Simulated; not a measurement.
Born–Oppenheimer molecular dynamics of a periodic cell of 25 atoms, Ca2P2H9O12 (host CaPH5O6, host structure Cc, one H atom removed), cell charge -1. It goes on from the last frame of an earlier run, with new velocities.

All numbers below come from DFT PBE-D3(BJ), scalar-relativistic, plane waves, PAW. Settings: accuracy low, cutoff 420 eV, k mesh 2x2x2, fermi-dirac smearing 0.05 eV, no spin polarisation.

* ensemble: NVT, Langevin thermostat
* time step: 0.5 fs
* steps asked: 90
* set temperature: 1440 K
* friction: 0.02 /fs
* seed: 64234

Frames 1 fs apart, positions in Å, forces in eV/Å.

Velocities at 15.0 fs (Å/ps):

```
Ca -9.08 -4.05 0.91
Ca 1.96 2.95 7.77
H -38.09 -22.46 54.32
H -34.39 -32.31 -16.12
H 12.01 34.56 5.17
H 20.25 -18.87 -17.27
H 5.29 17.03 -2.38
H 2.34 -12.94 -3.56
H -38.14 -4.32 -47.82
H -12.28 -46.20 83.15
H 108.43 -7.50 -19.94
P 4.43 3.19 -0.10
P -8.21 -7.90 2.00
O 12.47 10.11 13.94
O -6.31 -8.88 0.74
O 8.74 -3.51 -10.94
O -0.77 -10.32 4.19
O 8.37 -1.91 9.91
O -3.84 2.21 8.30
O -2.54 -13.15 2.26
O 3.75 -4.36 -12.41
O -6.24 2.31 -4.14
O 0.53 -8.36 -3.44
O -6.45 -4.16 -2.35
O 4.64 10.82 -19.34
```

```xyz
25
Lattice="3.2268 -7.7155 0.0000 3.2268 7.7155 0.0000 -2.8497 0.0000 5.1863" Properties=species:S:1:pos:R:3:forces:R:3 time_fs=15.0 energy_less_start_eV=0.469 T=1345
Ca 2.627 -2.802 3.993 0.67 -0.58 0.23
Ca 4.083 2.672 1.094 0.24 -0.21 0.60
H 3.402 -2.933 0.448 -1.71 1.08 -0.58
H 1.003 1.629 3.515 0.95 0.11 -0.81
H 3.140 7.362 0.671 -1.06 -0.58 -0.07
H 1.647 -7.342 3.122 -0.46 0.30 0.46
H 2.133 6.364 1.426 0.06 0.20 0.79
H 0.708 -6.354 4.087 1.34 -0.57 -2.06
H 1.825 0.011 3.025 0.39 -0.47 -0.10
H 2.457 -1.112 1.988 -1.24 0.79 2.02
H 0.598 0.143 5.326 0.27 0.69 -1.22
P -0.660 -2.603 3.796 -2.21 -2.09 0.31
P 0.783 2.537 1.331 -1.11 0.07 1.25
O 0.115 -2.149 5.082 2.01 1.16 3.21
O 1.576 2.041 2.610 -0.99 -1.44 1.36
O 0.569 -3.213 3.059 -2.16 -0.39 -1.08
O 1.867 3.221 0.521 0.47 0.87 -1.09
O 1.643 6.269 3.205 2.09 -2.12 0.43
O 3.213 -6.310 0.662 0.50 0.14 -0.36
O 1.535 4.050 4.488 1.11 1.56 -1.74
O 2.964 -4.106 1.781 0.24 0.36 0.08
O 2.570 6.528 0.576 0.84 0.20 -0.66
O 1.163 -6.478 3.126 -0.94 0.47 1.56
O 2.020 -0.956 2.918 0.84 0.58 -2.73
O 0.768 1.000 4.859 -0.14 -0.14 0.20
25
Lattice="3.2268 -7.7155 0.0000 3.2268 7.7155 0.0000 -2.8497 0.0000 5.1863" Properties=species:S:1:pos:R:3:forces:R:3 time_fs=16.0 energy_less_start_eV=0.333 T=1360
Ca 2.619 -2.806 3.995 0.64 -0.64 0.45
Ca 4.085 2.675 1.103 0.10 -0.26 0.48
H 3.351 -2.944 0.495 -1.59 1.17 -0.70
H 0.973 1.595 3.496 1.14 0.15 -0.45
H 3.146 7.390 0.679 -1.47 -1.21 -0.26
H 1.663 -7.363 3.105 -0.85 0.94 0.52
H 2.144 6.382 1.424 -0.18 0.01 1.09
H 0.723 -6.374 4.076 1.19 -0.49 -1.89
H 1.796 0.007 2.978 0.45 -0.50 -0.07
H 2.446 -1.148 2.077 0.00 0.47 -0.74
H 0.703 0.141 5.297 0.16 0.45 -1.09
P -0.657 -2.601 3.795 -1.78 -2.34 1.01
P 0.774 2.529 1.335 -0.18 0.30 1.09
O 0.128 -2.139 5.095 1.60 0.64 2.63
O 1.571 2.033 2.610 -1.15 -1.48 1.21
O 0.576 -3.214 3.050 -2.40 -0.25 -0.87
O 1.865 3.211 0.525 0.39 0.79 -1.04
O 1.652 6.266 3.215 1.91 -1.92 0.27
O 3.209 -6.308 0.672 0.17 -0.36 -0.56
O 1.533 4.037 4.493 1.36 1.90 -1.88
O 2.967 -4.110 1.770 -0.06 0.72 0.24
O 2.564 6.530 0.573 1.49 1.08 -0.80
O 1.164 -6.485 3.122 -0.41 -0.24 1.32
O 2.013 -0.959 2.915 -0.38 1.02 -0.08
O 0.771 1.010 4.839 -0.14 0.05 0.10
25
Lattice="3.2268 -7.7155 0.0000 3.2268 7.7155 0.0000 -2.8497 0.0000 5.1863" Properties=species:S:1:pos:R:3:forces:R:3 time_fs=17.0 energy_less_start_eV=0.329 T=1308
Ca 2.612 -2.809 3.996 0.60 -0.73 0.66
Ca 4.086 2.678 1.112 -0.02 -0.31 0.34
H 3.284 -2.935 0.538 -1.26 0.93 -0.63
H 0.954 1.565 3.470 1.25 0.21 -0.10
H 3.135 7.407 0.693 -1.45 -1.34 -0.49
H 1.665 -7.374 3.092 -0.89 1.08 0.51
H 2.158 6.406 1.428 -0.34 -0.19 1.17
H 0.751 -6.399 4.046 0.74 -0.30 -1.14
H 1.778 -0.007 2.925 0.38 -0.06 0.01
H 2.444 -1.175 2.155 1.88 -0.37 -4.06
H 0.813 0.149 5.258 0.10 0.07 -0.84
P -0.653 -2.600 3.794 -1.42 -2.59 1.68
P 0.765 2.522 1.339 0.64 0.53 0.93
O 0.142 -2.130 5.109 1.07 0.46 1.89
O 1.564 2.023 2.611 -1.19 -1.46 1.01
O 0.581 -3.216 3.040 -2.56 -0.12 -0.67
O 1.861 3.202 0.530 0.37 0.72 -1.02
O 1.662 6.261 3.226 1.69 -1.63 0.06
O 3.208 -6.306 0.683 -0.17 -0.83 -0.73
O 1.530 4.027 4.499 1.58 2.17 -1.99
O 2.971 -4.113 1.759 -0.41 1.06 0.46
O 2.561 6.534 0.569 1.64 1.43 -0.68
O 1.163 -6.493 3.116 0.09 -0.57 0.59
O 2.005 -0.960 2.911 -2.10 1.50 3.10
O 0.771 1.019 4.819 -0.20 0.34 -0.04
25
Lattice="3.2268 -7.7155 0.0000 3.2268 7.7155 0.0000 -2.8497 0.0000 5.1863" Properties=species:S:1:pos:R:3:forces:R:3 time_fs=18.0 energy_less_start_eV=0.230 T=1403
Ca 2.605 -2.812 4.000 0.54 -0.78 0.81
Ca 4.086 2.680 1.121 -0.13 -0.39 0.18
H 3.214 -2.922 0.582 -0.95 0.72 -0.62
H 0.958 1.543 3.424 1.13 0.28 0.32
H 3.106 7.420 0.702 -1.17 -1.18 -0.66
H 1.657 -7.381 3.084 -0.70 0.88 0.41
H 2.168 6.426 1.441 -0.25 -0.32 0.70
H 0.778 -6.437 3.996 -0.16 0.02 0.68
H 1.764 -0.028 2.868 0.21 0.71 -0.01
H 2.458 -1.209 2.186 2.31 -0.64 -4.54
H 0.924 0.163 5.216 0.09 -0.12 -0.64
P -0.651 -2.599 3.793 -0.96 -2.91 2.31
P 0.756 2.517 1.343 1.25 0.66 0.78
O 0.157 -2.122 5.123 0.61 0.25 1.25
O 1.557 2.011 2.613 -1.02 -1.25 0.55
O 0.580 -3.220 3.028 -2.66 0.02 -0.46
O 1.857 3.196 0.536 0.40 0.67 -0.98
O 1.673 6.254 3.239 1.38 -1.25 -0.22
O 3.205 -6.306 0.694 -0.47 -1.17 -0.83
O 1.530 4.019 4.504 1.70 2.37 -2.05
O 2.974 -4.113 1.752 -0.71 1.33 0.68
O 2.561 6.537 0.564 1.29 1.40 -0.04
O 1.161 -6.505 3.111 0.81 -0.67 -1.15
O 1.998 -0.960 2.909 -2.29 1.00 3.53
O 0.770 1.027 4.802 -0.27 0.36 0.01
25
Lattice="3.2268 -7.7155 0.0000 3.2268 7.7155 0.0000 -2.8497 0.0000 5.1863" Properties=species:S:1:pos:R:3:forces:R:3 time_fs=19.0 energy_less_start_eV=0.111 T=1451
Ca 2.599 -2.816 4.004 0.47 -0.80 0.91
Ca 4.086 2.683 1.131 -0.22 -0.52 0.02
H 3.140 -2.901 0.626 -0.63 0.55 -0.68
H 0.977 1.538 3.368 0.57 0.05 1.07
H 3.066 7.421 0.705 -0.63 -0.63 -0.73
H 1.648 -7.385 3.082 -0.38 0.51 0.21
H 2.174 6.439 1.453 -0.12 -0.41 0.18
H 0.802 -6.481 3.953 -1.23 0.32 2.93
H 1.746 -0.045 2.808 0.09 1.13 -0.09
H 2.482 -1.247 2.170 0.89 0.08 -2.28
H 1.036 0.175 5.163 -0.05 0.22 -0.61
P -0.650 -2.597 3.794 -0.41 -3.31 2.86
P 0.747 2.513 1.345 1.71 0.65 0.61
O 0.172 -2.112 5.138 0.23 0.04 0.77
O 1.549 1.994 2.618 -0.47 -0.64 -0.47
O 0.580 -3.222 3.018 -2.75 0.15 -0.24
O 1.853 3.191 0.543 0.41 0.60 -0.92
O 1.685 6.246 3.252 0.99 -0.77 -0.54
O 3.203 -6.309 0.704 -0.65 -1.31 -0.87
O 1.533 4.012 4.510 1.78 2.52 -2.10
O 2.975 -4.112 1.744 -0.97 1.54 0.91
O 2.561 6.543 0.559 0.66 0.90 0.54
O 1.161 -6.518 3.104 1.57 -0.56 -3.19
O 1.989 -0.963 2.910 -0.70 -0.16 1.32
O 0.769 1.036 4.785 -0.19 -0.15 0.38
25
Lattice="3.2268 -7.7155 0.0000 3.2268 7.7155 0.0000 -2.8497 0.0000 5.1863" Properties=species:S:1:pos:R:3:forces:R:3 time_fs=20.0 energy_less_start_eV=0.210 T=1489
Ca 2.595 -2.819 4.006 0.42 -0.80 0.99
Ca 4.084 2.686 1.141 -0.30 -0.65 -0.11
H 3.064 -2.868 0.671 -0.30 0.35 -0.78
H 1.004 1.538 3.324 -0.49 -0.60 2.33
H 3.022 7.421 0.700 -0.06 0.10 -0.71
H 1.626 -7.381 3.079 0.31 -0.47 0.00
H 2.174 6.454 1.473 0.14 -0.45 -0.57
H 0.814 -6.519 3.940 -1.50 0.46 3.38
H 1.721 -0.059 2.748 0.10 0.99 -0.12
H 2.510 -1.284 2.138 -0.63 0.95 -0.03
H 1.148 0.189 5.101 -0.39 0.83 -0.66
P -0.648 -2.596 3.796 0.06 -3.71 3.34
P 0.740 2.509 1.345 1.96 0.54 0.53
O 0.186 -2.103 5.154 -0.12 -0.14 0.37
O 1.541 1.975 2.622 0.55 0.36 -2.06
O 0.579 -3.225 3.010 -2.80 0.24 -0.03
O 1.851 3.186 0.551 0.46 0.55 -0.91
O 1.699 6.238 3.265 0.58 -0.29 -0.87
O 3.199 -6.316 0.711 -0.71 -1.29 -0.90
O 1.534 4.007 4.518 1.88 2.66 -2.15
O 2.977 -4.113 1.738 -1.19 1.66 1.13
O 2.561 6.549 0.556 -0.13 0.17 1.29
O 1.165 -6.531 3.095 1.17 0.34 -3.39
O 1.979 -0.966 2.912 0.86 -0.90 -0.91
O 0.769 1.044 4.768 0.13 -0.88 0.83
25
Lattice="3.2268 -7.7155 0.0000 3.2268 7.7155 0.0000 -2.8497 0.0000 5.1863" Properties=species:S:1:pos:R:3:forces:R:3 time_fs=21.0 energy_less_start_eV=0.429 T=1351
Ca 2.589 -2.822 4.010 0.38 -0.78 1.02
Ca 4.082 2.688 1.151 -0.34 -0.74 -0.18
H 2.985 -2.845 0.703 0.07 0.35 -0.92
H 1.029 1.534 3.309 -1.42 -1.21 3.44
H 2.977 7.422 0.683 0.51 0.98 -0.58
H 1.613 -7.381 3.080 0.90 -1.41 -0.15
H 2.176 6.463 1.490 0.32 -0.48 -1.09
H 0.816 -6.547 3.962 -0.79 0.54 1.58
H 1.703 -0.064 2.687 0.23 0.42 0.01
H 2.528 -1.314 2.101 -1.53 1.45 1.33
H 1.264 0.217 5.042 -0.92 1.40 -0.70
P -0.645 -2.596 3.800 0.44 -4.03 3.69
P 0.734 2.506 1.345 2.05 0.35 0.69
O 0.204 -2.095 5.170 -0.50 -0.46 0.17
O 1.534 1.954 2.624 1.41 1.25 -3.49
O 0.574 -3.224 3.004 -2.75 0.24 0.10
O 1.849 3.179 0.561 0.56 0.56 -1.00
O 1.712 6.229 3.277 0.15 0.22 -1.18
O 3.195 -6.324 0.717 -0.73 -1.20 -0.98
O 1.534 4.003 4.524 1.95 2.73 -2.13
O 2.978 -4.112 1.732 -1.35 1.65 1.27
O 2.561 6.552 0.553 -0.82 -0.74 1.73
O 1.170 -6.545 3.083 -0.12 1.24 -1.39
O 1.969 -0.971 2.912 1.67 -0.82 -2.41
O 0.770 1.052 4.753 0.62 -1.52 1.16
25
Lattice="3.2268 -7.7155 0.0000 3.2268 7.7155 0.0000 -2.8497 0.0000 5.1863" Properties=species:S:1:pos:R:3:forces:R:3 time_fs=22.0 energy_less_start_eV=0.540 T=1335
Ca 2.585 -2.825 4.015 0.35 -0.76 1.01
Ca 4.080 2.689 1.160 -0.38 -0.77 -0.21
H 2.908 -2.820 0.721 0.44 0.37 -0.99
H 1.031 1.525 3.336 -1.26 -1.00 3.26
H 2.937 7.432 0.661 0.79 1.49 -0.46
H 1.605 -7.392 3.082 1.11 -1.79 -0.20
H 2.178 6.466 1.502 0.45 -0.45 -1.41
H 0.808 -6.568 3.998 0.03 0.62 -0.47
H 1.691 -0.061 2.629 0.42 -0.41 0.35
H 2.528 -1.327 2.074 -1.81 1.52 1.88
H 1.373 0.257 4.973 -1.45 1.71 -0.64
P -0.642 -2.597 3.805 0.73 -4.24 3.98
P 0.730 2.503 1.343 2.10 0.26 1.00
O 0.222 -2.088 5.184 -0.90 -0.72 -0.02
O 1.529 1.934 2.622 1.19 1.18 -3.51
O 0.565 -3.220 2.998 -2.55 0.16 0.17
O 1.849 3.174 0.568 0.65 0.56 -1.13
O 1.723 6.218 3.287 -0.28 0.77 -1.46
O 3.191 -6.331 0.720 -0.77 -1.13 -1.13
O 1.536 4.005 4.529 1.99 2.70 -2.04
O 2.978 -4.110 1.726 -1.43 1.52 1.37
O 2.562 6.556 0.553 -1.18 -1.32 1.95
O 1.175 -6.556 3.072 -1.16 1.58 0.76
O 1.958 -0.978 2.909 1.79 -0.03 -3.30
O 0.772 1.056 4.737 1.10 -1.84 1.24
25
Lattice="3.2268 -7.7155 0.0000 3.2268 7.7155 0.0000 -2.8497 0.0000 5.1863" Properties=species:S:1:pos:R:3:forces:R:3 time_fs=23.0 energy_less_start_eV=0.440 T=1442
Ca 2.581 -2.827 4.019 0.34 -0.78 0.99
Ca 4.079 2.688 1.169 -0.41 -0.73 -0.17
H 2.840 -2.788 0.725 0.72 0.26 -0.84
H 1.011 1.508 3.394 -0.47 -0.36 2.24
H 2.906 7.455 0.633 0.69 1.26 -0.35
H 1.614 -7.418 3.085 0.76 -1.14 -0.18
H 2.183 6.463 1.494 0.39 -0.39 -1.18
H 0.799 -6.583 4.031 0.60 0.64 -1.83
H 1.683 -0.066 2.569 0.43 -0.75 0.75
H 2.511 -1.319 2.067 -1.65 1.23 1.91
H 1.464 0.320 4.888 -1.65 1.52 -0.41
P -0.640 -2.598 3.811 0.97 -4.45 4.15
P 0.725 2.499 1.341 2.33 0.37 1.49
O 0.240 -2.082 5.201 -1.23 -0.76 -0.39
O 1.524 1.913 2.618 0.30 0.62 -2.66
O 0.552 -3.216 2.992 -2.32 0.08 0.24
O 1.853 3.170 0.572 0.59 0.51 -1.22
O 1.733 6.208 3.297 -0.69 1.32 -1.67
O 3.188 -6.338 0.721 -0.89 -1.16 -1.39
O 1.538 4.010 4.535 2.01 2.62 -1.94
O 2.975 -4.108 1.722 -1.41 1.26 1.39
O 2.562 6.558 0.554 -0.94 -1.17 1.63
O 1.182 -6.569 3.062 -1.37 0.95 2.13
O 1.946 -0.984 2.907 1.65 0.69 -3.69
O 0.776 1.062 4.722 1.26 -1.65 0.98
```

Of the whole run (45 fs, mean temperature of the second half 1370 K): A run of 0.045 ps of so small a system gives no equilibrium averages. Limits of this set-up: coarse k mesh, low accuracy level, charged cell in a uniform background, uncorrected.

The run took 21 min on 1 thread of Arm Neoverse N1 (shared host), peak memory 0.66 GiB.
